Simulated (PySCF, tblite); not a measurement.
# C5H6BBrO: geometry, infrared bands and NMR shifts

Wanted: the infrared bands and NMR shifts of C5H6BBrO (`CB(Br)c1ccco1`), by calculation.

Programs: tblite 0.8.0 and PySCF 2.14.0, with density-fitted response routines of our own. Each step states its level of theory. These are calculated values for one molecule in the gas phase, unless marked as measured. Atoms are numbered from 0 throughout.

**1. The molecule as given**

14 atoms, charge 0, multiplicity 1; geometry from: force field or distance geometry start.

Bonds of the start (Å): C0–B1 1.59, B1–Br2 2.01, B1–C3 1.56, C3–C4 1.39, C4–C5 1.39, C5–C6 1.39, C6–O7 1.31, O7–C3 1.31, C0–H8 1.12, C0–H9 1.13, C0–H10 1.11, C4–H11 1.08, C5–H12 1.06, C6–H13 1.10.

**2. Relaxing the molecule with GFN2-xTB**

The job: settings as JSON, then the geometry in Å.

```
{"job": {"kind": "relax", "xc": "GFN2-xTB", "basis": "xTB"}, "charge": 0, "multiplicity": 1}
C     -2.502900     0.060000     0.005600
B     -1.241800     0.039800     0.968200
Br    -1.573500    -0.178500     2.938000
C      0.213600     0.116200     0.409700
C      1.289100    -0.540700     0.999000
C      2.409500    -0.255500     0.235300
C      1.953900     0.572000    -0.780200
O      0.665200     0.763800    -0.632900
H     -2.742500     1.129600    -0.227300
H     -3.399900    -0.409500     0.507700
H     -2.305300    -0.499800    -0.933000
H      1.258800    -1.165700     1.879700
H      3.381700    -0.621900     0.460900
H      2.593300     0.989800    -1.572800
```

On the command line:

```sh
$ OMP_NUM_THREADS=1 python probes_run.py task.json out
```

The driver reads the jobs from task.json and runs them one after another.

The log of the run:

```text
step      E/eV     max force
  0    -630.03004    2.835
  1    -630.25279    1.345
  2    -630.31649    1.022
  3    -630.37760    0.648
  4    -630.39348    0.502
  5    -630.41146    0.375
  6    -630.42001    0.290
  7    -630.42880    0.289
  8    -630.43341    0.231
  9    -630.43726    0.182
 10    -630.44034    0.153
 11    -630.44304    0.156
 12    -630.44523    0.126
 13    -630.44747    0.116
 14    -630.44995    0.118
 15    -630.45272    0.154
 16    -630.45592    0.177
 17    -630.46021    0.197
 18    -630.46623    0.248
 19    -630.47302    0.214
 20    -630.47868    0.229
 21    -630.48309    0.205
 22    -630.48775    0.246
 23    -630.49420    0.285
 24    -630.50179    0.241
 25    -630.50853    0.184
 26    -630.51318    0.161
 27    -630.51690    0.186
 28    -630.52124    0.171
 29    -630.52495    0.133
 30    -630.52710    0.101
 31    -630.52837    0.091
 32    -630.52941    0.090
 33    -630.53037    0.093
 34    -630.53133    0.085
 35    -630.53221    0.069
 36    -630.53311    0.089
 37    -630.53391    0.083
 38    -630.53493    0.069
 39    -630.53581    0.083
 40    -630.53676    0.088
 41    -630.53782    0.079
 42    -630.53893    0.072
 43    -630.53977    0.072
 44    -630.54032    0.062
 45    -630.54083    0.067
 46    -630.54154    0.077
 47    -630.54255    0.082
 48    -630.54386    0.101
 49    -630.54530    0.101
 50    -630.54661    0.075
 51    -630.54757    0.070
 52    -630.54805    0.044
 53    -630.54824    0.029
 54    -630.54834    0.020
 55    -630.54842    0.021
 56    -630.54849    0.020
 57    -630.54854    0.022
 58    -630.54858    0.018
 59    -630.54861    0.016
 60    -630.54865    0.016
 61    -630.54867    0.013
 62    -630.54869    0.009
```

The steps of the relaxation: (not every step is listed)

```
step  energy from step 0 (eV)  largest force (eV/Å)
   0                   0.0000                2.8346
   1                  -0.2228                1.3452
   2                  -0.2865                1.0220
   3                  -0.3476                0.6479
   4                  -0.3634                0.5022
   5                  -0.3814                0.3753
   6                  -0.3900                0.2903
   7                  -0.3988                0.2895
   8                  -0.4034                0.2313
  12                  -0.4152                0.1261
  16                  -0.4259                0.1771
  20                  -0.4486                0.2289
  24                  -0.4718                0.2411
  28                  -0.4912                0.1713
  32                  -0.4994                0.0902
  36                  -0.5031                0.0891
  40                  -0.5067                0.0877
  44                  -0.5103                0.0619
  48                  -0.5138                0.1010
  52                  -0.5180                0.0444
  56                  -0.5185                0.0201
  57                  -0.5185                0.0220
  58                  -0.5185                0.0185
  59                  -0.5186                0.0158
  60                  -0.5186                0.0158
  61                  -0.5186                0.0127
  62                  -0.5186                0.0088
```

Close pairs (by a distance rule), those that changed most:

```
  bond  before (Å)  after (Å)  change (Å)
B1–Br2       2.009      1.885      -0.125
 C3–O7       1.308      1.367      +0.059
 C0–H9       1.130      1.089      -0.041
 B1–C3       1.561      1.529      -0.032
 C0–H8       1.121      1.092      -0.028
C6–H13       1.101      1.073      -0.028
C0–H10       1.111      1.089      -0.021
 C5–C6       1.387      1.367      -0.020
```

The final coordinates are the input of the step that follows.

**3. Harmonic vibrations with GFN2-xTB**

The job: settings as JSON, then the geometry in Å.

```
{"job": {"kind": "ir", "xc": "GFN2-xTB", "basis": "xTB"}, "charge": 0, "multiplicity": 1}
C     -2.451462     0.231570     0.009015
B     -1.265590    -0.198168     0.952912
Br    -1.609550    -0.828019     2.695687
C      0.196026    -0.100179     0.514729
C      1.372197    -0.396782     1.184055
C      2.431164    -0.120223     0.304205
C      1.845085     0.326399    -0.847349
O      0.520625     0.343410    -0.736443
H     -2.508885     1.320932    -0.044676
H     -3.425998    -0.121181     0.342815
H     -2.299985    -0.104918    -1.015859
H      1.448752    -0.767767     2.187269
H      3.478976    -0.234959     0.490810
H      2.267967     0.649412    -1.779309
```

The log of the run:

```text
mode    cm-1     km/mol
  1     -54.2      0.84
  2      66.4      1.67
  3     108.9      1.87
  4     132.3      0.10
  5     219.8      1.07
  6     295.0      2.30
  7     383.4     25.40
  8     462.4      3.59
  9     584.2      4.60
 10     644.3      0.26
 11     715.0     32.02
 12     790.8     13.53
 13     825.8     84.42
 14     833.0      1.95
 15     860.1      3.87
 16     862.0      0.01
 17     900.5     12.72
 18     991.5    110.61
 19    1041.4     43.43
 20    1054.5     47.22
 21    1118.6     32.68
 22    1135.4      4.80
 23    1222.7     29.18
 24    1250.7    163.93
 25    1381.0     19.67
 26    1397.6     47.53
 27    1409.9    185.72
 28    1473.9      1.28
 29    1482.8      3.24
 30    1534.1     55.06
 31    2980.9     11.18
 32    3020.4     17.69
 33    3028.0     20.08
 34    3158.4      4.20
 35    3172.0     17.79
 36    3190.6     14.26
```

Which atoms move in the most intense modes:

```
cm⁻¹  km/mol                                atoms
 826    84.4  H8 37 %, H10 18 %, C0 17 %, B1 17 %
 992   110.6  B1 30 %, H10 15 %, H9 14 %, C0 12 %
1041    43.4           B1 44 %, C0 16 %, H11 13 %
1054    47.2                   H12 61 %, H11 20 %
1251   163.9   C3 26 %, B1 20 %, C4 18 %, C6 11 %
1398    47.5  H8 32 %, H10 29 %, H9 22 %, C0 17 %
1410   185.7            C3 39 %, C6 24 %, C5 13 %
1534    55.1   C6 26 %, C5 23 %, C4 21 %, C3 21 %
```

**4. NMR shieldings: PBE0/pcSseg-1**

Settings changed since step 3:

```diff
@@ -1,2 +1,2 @@
-{"job": {"kind": "ir", "xc": "GFN2-xTB", "basis": "xTB"}, "charge": 0, "multiplicity": 1}
+{"job": {"kind": "nmr", "xc": "PBE0", "basis": "pcSseg-1"}, "charge": 0, "multiplicity": 1}
 C     -2.451462     0.231570     0.009015
```

Method: GIAO PBE0/pcSseg-1 NMR shielding, non-relativistic, gas phase.

The log of the run:

```text
coarse grid: 58424 points
cycle   1  E = -2867.3954612450  dE =  1.760e-01  |g| = 8.286e-01  |ddm| = 3.619e+00
cycle   2  E = -2867.3793195202  dE =  1.614e-02  |g| = 6.782e-01  |ddm| = 8.102e-01
cycle   3  E = -2867.4444086459  dE = -6.509e-02  |g| = 2.468e-01  |ddm| = 5.483e-01
cycle   4  E = -2867.4548255872  dE = -1.042e-02  |g| = 7.715e-02  |ddm| = 1.894e-01
cycle   5  E = -2867.4560529994  dE = -1.227e-03  |g| = 1.934e-02  |ddm| = 7.180e-02
cycle   6  E = -2867.4561429277  dE = -8.993e-05  |g| = 4.978e-03  |ddm| = 1.994e-02
cycle   7  E = -2867.4561488885  dE = -5.961e-06  |g| = 1.085e-03  |ddm| = 5.188e-03
final grid: 123768 points
cycle   8  E = -2867.4561706295  dE =  3.733e-07  |g| = 1.642e-03  |ddm| = 2.862e-03
cycle   9  E = -2867.4561693995  dE =  1.230e-06  |g| = 2.761e-03  |ddm| = 3.890e-03
cycle  10  E = -2867.4561713299  dE = -1.930e-06  |g| = 2.631e-04  |ddm| = 2.392e-03
cycle  11  E = -2867.4561713457  dE = -1.587e-08  |g| = 3.474e-05  |ddm| = 2.153e-04
cycle  12  E = -2867.4561713459  dE = -1.687e-10  |g| = 1.382e-05  |ddm| = 3.229e-05
converged SCF energy = -2867.4561713459

GIAO shielding tensors (ppm)
atom      isotropic    diamagn.    paramagn.     s11        s22        s33       span
  0 C      173.840     251.601     -77.761    157.548    174.584    189.388     31.840
  1 B       39.100     188.532    -149.432    -14.929     29.782    102.448    117.377
  2 Br    2256.352    3124.770    -868.419   1701.117   2402.673   2665.265    964.148
  3 C       17.162     252.894    -235.732    -61.430     16.526     96.389    157.819
  4 C       47.687     255.103    -207.416    -46.671     31.159    158.574    205.245
  5 C       67.733     258.242    -190.509    -19.020     61.025    161.193    180.214
  6 C       30.671     250.511    -219.840    -52.896     39.629    105.281    158.178
  7 O       16.700     397.035    -380.335   -149.941    -65.712    265.754    415.694
  8 H       30.444      29.419       1.025     26.585     28.209     36.537      9.952
  9 H       30.419      28.099       2.320     25.166     30.955     35.137      9.972
 10 H       29.950      31.215      -1.265     24.920     28.980     35.951     11.032
 11 H       23.603      32.282      -8.679     20.093     21.745     28.971      8.879
 12 H       24.869      31.207      -6.338     22.781     25.677     26.150      3.369
 13 H       23.859      29.922      -6.063     20.749     25.197     25.631      4.882
```

It took 1.8 min on 1 thread of Intel Xeon at 2.50GHz, shared host; peak memory 0.79 GiB.

Shifts follow as δ = σ(reference) − σ, with reference shieldings (ppm) from runs at the same level and on the same kind of geometry: ¹H TMS 31.72, ¹³C TMS 186.9, ¹⁷O H2O 336.1, ¹¹B BF3·OEt2 100.1, ⁷⁹Br HBr 2622. The references are single molecules in the gas phase, so shifts against H2O, NH3, PH3, H3PO4 or CFCl3 are not on the usual liquid scales and can be off by tens of ppm. Atoms listed in one row are averaged.

```
      atoms                                          environment  σ (ppm)  δ (ppm)  δ scaled to CDCl3
         C3  substituted aromatic carbon next to the ring oxygen     17.2    169.8              163.8
         C6                  aromatic CH next to the ring oxygen     30.7    156.3              150.6
         C4                                          aromatic CH     47.7    139.2              134.0
         C5                                          aromatic CH     67.7    119.2              114.4
         C0                            methyl carbon bonded to B    173.8     13.1               10.9
        H11                           hydrogen on an aromatic CH    23.60     8.11               7.76
        H13   hydrogen on an aromatic CH next to the ring oxygen    23.86     7.86               7.51
        H12                           hydrogen on an aromatic CH    24.87     6.85               6.56
H8, H9, H10              hydrogen on a methyl carbon bonded to B    30.27     1.45               1.47
         B1                              boron bonded to 2 C, Br     39.1     61.0                  –
        Br2                                  bromine bonded to B     2256      366                  –
         O7                                 aromatic ring oxygen     16.7    319.4                  –
```

The scaled column applies a straight-line fit of computed shieldings to shifts measured in CDCl3, with any fitted terms for Cl, Br or S neighbours (root-mean-square error 0.16 ppm for H, 1.9 ppm for C).

The run also stored atomic charges by several schemes (e):

```
atoms  Mulliken    IAO  Hirshfeld  ESP fit
   C0     -0.51  -0.58      -0.20    -0.40
   B1      0.51   0.13       0.14     0.18
  Br2     -0.25  -0.02      -0.05    -0.14
   C3     -0.01   0.01      -0.04     0.15
   C4     -0.10  -0.16      -0.06    -0.27
   C5     -0.16  -0.23      -0.08    -0.15
   C6      0.18   0.04       0.03    -0.10
   O7     -0.37  -0.21      -0.05    -0.13
```

Mayer bond orders: C0–B1 1.06, B1–Br2 1.06, B1–C3 1.05, C3–C4 1.49, C4–C5 1.32, C5–C6 1.53, C6–O7 1.14, O7–C3 0.97.

Ring of atoms C3, C4, C5, C6, O7: NICS(0) -10.7, NICS(1) -10.5, NICS(1)zz -26.1 ppm (means of both faces).

**5. Summary of results**

| quantity | value |
| --- | --- |
| strongest single infrared mode (GFN2-xTB) | 1410 cm⁻¹, 186 km/mol |
| zero-point energy (GFN2-xTB) | 62.5 kcal/mol |
| ¹³C shifts against TMS (PBE0/pcSseg-1) | 169.8, 156.3, 139.2, 119.2, 13.1 ppm |
| ¹H shifts against TMS (PBE0/pcSseg-1, means over atoms taken as alike) | 8.11, 7.86, 6.85, 1.45 ppm |
| ¹¹B shifts against BF3·OEt2 (PBE0/pcSseg-1) | 61.0 ppm |
| ⁷⁹Br shifts against HBr (PBE0/pcSseg-1) | 366 ppm |
| ¹⁷O shifts against H2O (PBE0/pcSseg-1) | 319.4 ppm |

In words: Relaxing lowered the energy by 0.519 eV in 62 steps; the close pair that moved most is B1–Br2, from 2.009 to 1.885 Å. The lowest mode is imaginary (54i cm⁻¹), so the xTB geometry is not a minimum. The strongest single mode, at 1410 cm⁻¹, is carried by C3, C6, C5. Unscaled tight-binding wavenumbers are off by several per cent, some by more. Its intensities can rank the bands wrongly. At PBE0/pcSseg-1: The largest span, 964 ppm, is at Br2, where the paramagnetic term is -868 ppm. NICS(1)zz of -26 ppm above the planar ring from C3 marks a diatropic (aromatic) ring current. Spin-orbit coupling is left out, which matters for shieldings and couplings at and beside the heavy atoms.
